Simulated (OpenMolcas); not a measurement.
**CBr4 (SMILES BrC(Br)(Br)Br), step by step**

We compute a single-point energy (HF/ANO-S-MB), then the energy (CASSCF(10,9)/ANO-S-VDZP), then the energy (CASPT2(10,9)/ANO-S-VDZP) of CBr4. 

The calculation is run with OpenMolcas 26.06.

### 1 The molecule

The species is CBr4 (5 atoms), meant as a singlet with charge 0. As SMILES, `BrC(Br)(Br)Br`. The coordinates come from a GFN2-xTB relaxation.

Bond lengths: Br1–C2 1.941 Å, C2–Br3 1.940 Å, C2–Br4 1.941 Å, C2–Br5 1.940 Å. Angles: Br1–C2–Br3 109.4°, Br1–C2–Br4 109.6°, Br1–C2–Br5 109.5°, Br3–C2–Br4 109.5°, Br3–C2–Br5 109.3°, Br4–C2–Br5 109.6°.

### 2 A single-point energy at HF/ANO-S-MB (run 1)

Input file step1.inp:

```
* CBr4 Hartree-Fock
>>> EXPORT MOLCAS_PRINT=2
&GATEWAY
Coord
5
bohr
Br     0.28436599    -1.65957638     3.25817130
C      0.00030236    -0.00289128    -0.00098266
Br    -2.48816459     2.68197491     0.21038321
Br    -1.04320441    -2.44296234    -2.53204403
Br     3.24670066     1.42345510    -0.93554671
Basis
ANO-S-MB
Group
NoSym
&SEWARD
&SCF
PrOrbitals
1 1
```

Started as:

```console
$ export MOLCAS_MEM=1860
$ pymolcas step1.inp > step1.log
```

Output:

```text
--- Start Module: gateway ---
[...]
--- Stop Module: gateway /rc=_RC_ALL_IS_WELL_ ---
--- Start Module: seward ---
[...]
      Basis functions           77
--- Stop Module: seward /rc=_RC_ALL_IS_WELL_ ---
[...]
--- Start Module: scf ---
[...]
       Convergence after   9 Iterations
[...]
::    Total SCF energy                             -10327.4138834084
[...]
      Total spin, S                                     0.0000000000
[...]
      Total electronic charge=  146.000000
      Total            charge=   -0.000000
[...]
      Dipole Moment (debye):
      Origin of the operator (angstrom)=   -0.0000    0.0003    0.0001
                   X=  1.4274E-04               Y= -1.4595E-03               Z= -4.5283E-04           Total=  1.5348E-03
      Quadrupole Moment (debye*angstrom):
[...]
--- Stop Module: scf /rc=_RC_ALL_IS_WELL_ ---
[...]
```

Run time: 18 s. Hardware: 1 thread of Arm Neoverse V1, shared host; peak memory 0.44 GiB.

### 3 A single-point energy at CASSCF(10,9)/ANO-S-VDZP (RICD fitting) (run 2)

Input file step2.inp:

```
>>> EXPORT MOLCAS_PRINT=2
&GATEWAY
COORD
5
bohr
Br     0.28436599    -1.65957638     3.25817130
C      0.00030236    -0.00289128    -0.00098266
Br    -2.48816459     2.68197491     0.21038321
Br    -1.04320441    -2.44296234    -2.53204403
Br     3.24670066     1.42345510    -0.93554671
BASIS=ANO-S-MB
GROUP=NoSym
&SEWARD
&RASSCF
FILEORB=$CurrDir/step1.ScfOrb
SPIN=1
NACTEL=10 0 0
INACTIVE=68
RAS2=9
ORBLISTING=Nothing
>>> COPY $Project.RunFile RUNFIL1
>>> COPY $Project.RasOrb INPORB
&GATEWAY
COORD
5
bohr
Br     0.28436599    -1.65957638     3.25817130
C      0.00030236    -0.00289128    -0.00098266
Br    -2.48816459     2.68197491     0.21038321
Br    -1.04320441    -2.44296234    -2.53204403
Br     3.24670066     1.42345510    -0.93554671
BASIS=ANO-S-VDZP
GROUP=NoSym
RICD
&SEWARD
>>> COPY $Project.RunFile RUNFIL2
&EXPBAS
&RASSCF
FILEORB=$Project.ExpOrb
SPIN=1
NACTEL=10 0 0
INACTIVE=68
RAS2=9
ORBLISTING=Nothing
ORBAPPEAR=Compact
```

Started as:

```console
$ export MOLCAS_MEM=1860
$ pymolcas step2.inp > step2.log
```

Output:

```text
--- Start Module: gateway ---
[...]
--- Stop Module: gateway /rc=_RC_ALL_IS_WELL_ ---
[...]
      Basis functions           77
[...]
      Number of active orbitals                  9
[...]
      Spin quantum number                      0.0
[...]
      Active orbitals                            9
[...]
      Number of CSFs                          5292
[...]
      Number of root(s) required                 1
[...]
      Convergence after 30 iterations
[...]
      printout of CI-coefficients larger than  0.05 for root  1
      energy=  -10327.519952
      conf/sym  111111111     Coeff  Weight
             1  222220000   0.95500 0.91202
            37  222udu00d   0.07941 0.00631
            99  2u22dud00  -0.07403 0.00548
           145  u222du0d0  -0.07952 0.00632
           216  222020002  -0.08990 0.00808
           298  2u2d20u0d   0.09359 0.00876
[...]
      Natural orbitals and occupation numbers for root  1
      sym 1:   1.950146   1.950970   1.997631   1.951501   1.966027   0.049391   0.044796   0.045468   0.044071
      ************************************************************************************************************************
      *                                                    Final results                                                     *
[...]
::    RASSCF root number  1 Total energy: -10327.51995163
[...]
      Basis functions          122
[...]
--- Start Module: expbas ---
[...]
--- Stop Module: expbas /rc=_RC_ALL_IS_WELL_ ---
--- Start Module: rasscf ---
[...]
      Convergence after 20 iterations
[...]
      Natural orbitals and occupation numbers for root  1
      sym 1:   1.958604   1.959185   1.998931   1.959605   1.967277   0.042676   0.037877   0.038423   0.037421
      ************************************************************************************************************************
      *                                                    Final results                                                     *
[...]
::    RASSCF root number  1 Total energy: -10327.71674488
[...]
      Total electronic charge=  146.000000
      Total            charge=   -0.000000
[...]
      Dipole Moment (debye):
      Origin of the operator (angstrom)=   -0.0000    0.0003    0.0001
                   X= -2.6580E-02               Y= -6.7050E-03               Z= -1.3920E-02           Total=  3.0745E-02
      Quadrupole Moment (debye*angstrom):
[...]
--- Stop Module: rasscf /rc=_RC_ALL_IS_WELL_ ---
[...]
```

It took 53 s on 1 thread of Arm Neoverse V1, shared host; peak memory 0.44 GiB.

### 4 The energy at CASPT2(10,9)/ANO-S-VDZP (RICD fitting, ipea shift 0.25 Eh, pt2 variant SS) (run 3)

Input file step3.inp:

```
* CBr4 CASPT2

&GATEWAY
 Coord
 5
 bohr
 Br     0.28436599    -1.65957638     3.25817130
 C      0.00030236    -0.00289128    -0.00098266
 Br    -2.48816459     2.68197491     0.21038321
 Br    -1.04320441    -2.44296234    -2.53204403
 Br     3.24670066     1.42345510    -0.93554671
 Basis
 ANO-S-VDZP
 Group
 NoSym
 RICD

&SEWARD

&RASSCF
 FileOrb
 $CurrDir/step2.RasOrb
 Spin
 1
 Nactel
 10 0 0
 Inactive
 68
 Ras2
 9
 OrbListing
 Nothing
 OrbAppear
 Compact

&CASPT2
 Imaginary
 0.2
```

Started as:

```console
$ export MOLCAS_MEM=1860
$ pymolcas step3.inp > step3.log
```

Output:

```text
--- Start Module: gateway ---
[...]
--- Stop Module: gateway /rc=_RC_ALL_IS_WELL_ ---
[...]
      Basis functions          122
[...]
--- Start Module: rasscf ---
[...]
      Number of active orbitals                  9
[...]
      Spin quantum number                      0.0
[...]
      Active orbitals                            9
[...]
      Number of CSFs                          5292
[...]
      Number of root(s) required                 1
[...]
      Convergence after  5 iterations
[...]
      printout of CI-coefficients larger than  0.05 for root  1
      energy=  -10327.716745
      conf/sym  111111111     Coeff  Weight
             1  222220000  -0.96168 0.92484
            37  222udu00d  -0.07702 0.00593
            99  2u22dud00   0.07669 0.00588
           145  u222du0d0   0.07891 0.00623
           216  222020002   0.07801 0.00608
           298  2u2d20u0d  -0.07698 0.00593
[...]
      Natural orbitals and occupation numbers for root  1
      sym 1:   1.958605   1.959185   1.998931   1.959602   1.967277   0.042677   0.037877   0.038422   0.037424
      ************************************************************************************************************************
      *                                                    Final results                                                     *
[...]
::    RASSCF root number  1 Total energy: -10327.71674489
[...]
      Total electronic charge=  146.000000
      Total            charge=   -0.000000
[...]
      Dipole Moment (debye):
      Origin of the operator (angstrom)=   -0.0000    0.0003    0.0001
                   X= -2.6677E-02               Y= -6.8205E-03               Z= -1.3881E-02           Total=  3.0836E-02
      Quadrupole Moment (debye*angstrom):
[...]
--- Stop Module: rasscf /rc=_RC_ALL_IS_WELL_ ---
[...]
--- Start Module: caspt2 ---
[...]
      E2 (Variational):          -0.5084863607
      Total energy:          -10328.2252312496
[...]
      Reference weight:           0.81647
[...]
::    CASPT2 Root  1     Total energy: -10328.22523125
[...]
--- Stop Module: caspt2 /rc=_RC_ALL_IS_WELL_ ---
[...]
```

Wall time 22 s (1 thread of Arm Neoverse V1, shared host); peak memory 0.15 GiB.

### 5 Summary of results

| quantity | value |
| --- | --- |
| run 1, HF/ANO-S-MB: total energy | -10327.41388 Eh |
| run 1, HF/ANO-S-MB: dipole moment | 0.00 D |
| run 1, HF/ANO-S-MB: HOMO energy | -11.97 eV |
| run 1, HF/ANO-S-MB: LUMO energy | 1.01 eV |
| run 1, HF/ANO-S-MB: HOMO–LUMO gap | 12.98 eV |
| run 2, CASSCF(10,9)/ANO-S-VDZP: total energy | -10327.71674 Eh |
| run 2, CASSCF(10,9)/ANO-S-VDZP: dipole moment (CASSCF density) | 0.03 D |
| run 3, CASPT2(10,9)/ANO-S-VDZP: total energy | -10328.22523 Eh |
| run 3, CASPT2(10,9)/ANO-S-VDZP: dipole moment (CASSCF density) | 0.03 D |

Mulliken charges (run 1, HF/ANO-S-MB) run from -0.41 on C2 to +0.10 on Br4. Mulliken charges (run 3, CASPT2(10,9)/ANO-S-VDZP) of the CASSCF density run from -0.15 on C2 to +0.04 on Br4.
